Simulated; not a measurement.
# TaC+ (septet): wave-function methods side by side, def2-SVP

An exercise on one series of results from a longer session: the logs are not shown, and one member is left open.

The runs use an electronic-structure code, Gaussian basis; def2-SVP, core rule «outside noble gas», up to 5 orbitals frozen.

To be run: UHF; CCSD(T) on ROHF; CCSD(T) on UHF; CISD; CCSDT(Q) on ROHF; CCSDT(Q) on UHF; CASSCF and MRCISD+Q, 8 electrons in 10 orbitals; CASSCF and NEVPT2, 8 electrons in 10 orbitals.

21 further runs of the same task are left out: 5 for a known fault of the program, 9 that didn't finish, 7 set aside as unsound or not needed.

### The geometry

The geometry is a PBE0/def2-TZVP stationary point (not a proven minimum) of the parent state, kept for this charge and spin. No spin-orbit coupling is included. Elements past krypton take def2 core potentials.

2 atoms, charge 1, spin multiplicity 7.

Atoms are counted from 1 here; the program's logs count them from 0.

Bond lengths: Ta1–C2 1.984 Å.

The first run:

The input, in.yaml:

```yaml
crystal:
  periodic: [false, false, false]
  atoms:
    - {symbol: Ta, position_ang: [0.000000, 0.000000, 0.000000]}
    - {symbol: C, position_ang: [0.000000, 0.000000, 1.983800]}
basis:
  gaussian: {orbitals: def2-SVP}
total_charge: 1
magnetization: {spin_polarized: true, initial_magnetization: 6}
hamiltonian: {xc: hf}
output: {orbitals: {seedname: orbitals}}
```

On the command line:

```
dft run in.yaml --threads 1 --pin off --events-out ev --progress --plain --max-ram 2393MiB
```

Steps of the session up to this table: UHF; CCSD(T) on ROHF; CCSD(T) on UHF; CISD; CCSDT(Q) on ROHF; CCSDT(Q) on UHF; CASSCF and MRCISD+Q, 8 electrons in 10 orbitals; CASSCF and NEVPT2, 8 electrons in 10 orbitals.

One of the session's tables, all rows but one given; the rest of the session is left out.

```
          method  from RCCSDT(Q) (meV)
             RHF               +3615.0
             UHF               +3497.5
            RMP2                +787.1
            UMP2                +707.4
           RCCSD                     ?
           UCCSD                +100.0
        RCCSD(T)                 +34.9
        UCCSD(T)                 -45.2
          RCCSDT                  +4.1
          UCCSDT                 -76.0
       RCCSDT(Q)                     0
       UCCSDT(Q)                 -83.0
  CASSCF valence               +2314.4
  NEVPT2 valence                +580.8
  MRCISD valence                +121.6
MRCISD+Q valence                 +26.8
```

Q: Estimate the row for RCCSD from the others.

**Answer.** from RCCSDT(Q) (meV): +182.1. In the column «from RCCSDT(Q) (meV)» it lies between MRCISD valence (+121.6) and NEVPT2 valence (+580.8).

Timing: 8 timed runs behind this (inputs of 2 atoms) took 7 to 82 s of wall time each (median 30 s), on one thread of Intel Xeon at 2.5 GHz. For example: CCSD(T)/def2-SVP (2 runs), 33 to 40 s each; CCSDT(Q)/def2-SVP (2 runs), 68 to 82 s each. Each time covers all that its run computed. The hosts were shared, and the program was a development build.
